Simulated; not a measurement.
# O on a two-dimensional sheet of TePtS of the 1T type: a line through a two-coordinate scan

Computed with an electronic-structure code (DFT PBE+D3(BJ), scalar-relativistic, plane waves, PAW, unless a step's input says otherwise).

## Step 1: The system as given

The structure is monoclinic, space group Cm (No. 8). Conventional cell: a = 6.520 Å, b = 3.764 Å, c = 19.662 Å, α = 90.00°, β = 90.00°, γ = 90.00°. Around Pt (site symmetry m) lie 3 S at 2.48 Å and 3 Te at 2.62 Å. S (site symmetry m) is surrounded by 1 O at 1.51 Å. Around Te (site symmetry m) lie 3 Pt at 2.62 Å. O (site symmetry m) has 1 S at 1.51 Å as nearest neighbours.

Coordinates:

```cif
data_structure
_symmetry_space_group_name_H-M 'Cm'
_symmetry_Int_Tables_number 8
_cell_length_a 6.5198
_cell_length_b 3.7642
_cell_length_c 19.6622
_cell_angle_alpha 90.000
_cell_angle_beta 90.000
_cell_angle_gamma 90.000
_cell_volume 482.54
loop_
_atom_site_label
_atom_site_type_symbol
_atom_site_symmetry_multiplicity
_atom_site_Wyckoff_symbol
_atom_site_fract_x
_atom_site_fract_y
_atom_site_fract_z
_atom_site_occupancy
Pt1 Pt 2 a 0.00000 0.00000 0.27775 1
S1 S 2 a 0.83333 0.50000 0.33883 1
Te1 Te 2 a 0.16667 0.50000 0.20344 1
O1 O 2 a 0.94444 0.50000 0.40647 1
```

This is the start of the line's first point, built on a substrate relaxed beforehand with the same method.

## Step 2: Plan of the line

Atoms count from 1 in the order of the input.

O is moved along a line over the surface and along the normal, above a rigid substrate.

First coordinate, position of O4 along the long diagonal of the hexagonal surface cell, from above S2: 9 values from 0.00 to 5.80 Å, periodic. Second coordinate, height of O4 above the plane of S2: 8 values from −0.30 to 3.47 Å.

Nothing else is relaxed. Points are written as (first, second).

## Step 3: Point (0.72 Å, 1.33 Å)

A dipole layer in the vacuum cancels the field that periodic copies would set up if the slab's two faces differ.

input.yaml reads:

```yaml
crystal:
  lattice:
    - [3.7641807111, 0.0, 0.0]
    - [-1.8820903556, 3.2598761203, 0.0]
    - [0.0, 0.0, 19.6621853005]
  atoms:
    - { symbol: Pt, position: [0.0, 0.0, 0.2777525474] }
    - { symbol: S, position: [0.3333333333, 0.6666666667, 0.3388323932] }
    - { symbol: Te, position: [0.6666666667, 0.3333333333, 0.2034361867] }
    - { symbol: O, position: [0.4444444444, 0.5555555556, 0.4064749253], spin: 2.0 }
basis:
  ecutwfc: 420
kpoints:
  mp_grid: { grid: [9, 9, 1] }
hamiltonian:
  xc: pbe
  dispersion: d3bj
scf:
  occupations: { method: gaussian, width: 0.05 }
output:
  forces: true
  eigenvalues: true
  populations: true
magnetization:
  spin_polarized: true
efield:
  axis: 3
  dipole_correction: true
  ramp_width: 0.04
```

On the command line:

```
> dft run input.yaml --threads 1 --pin off --max-ram 3072MiB --backend cpu --events-out ev --progress --plain --runs-dir out
```

**Question.** How long does this run take on 1 thread of Intel Xeon Platinum 8488C (Sapphire Rapids), shared host, and how much memory does it need?

About 58 s, with a peak of 0.69 GiB.
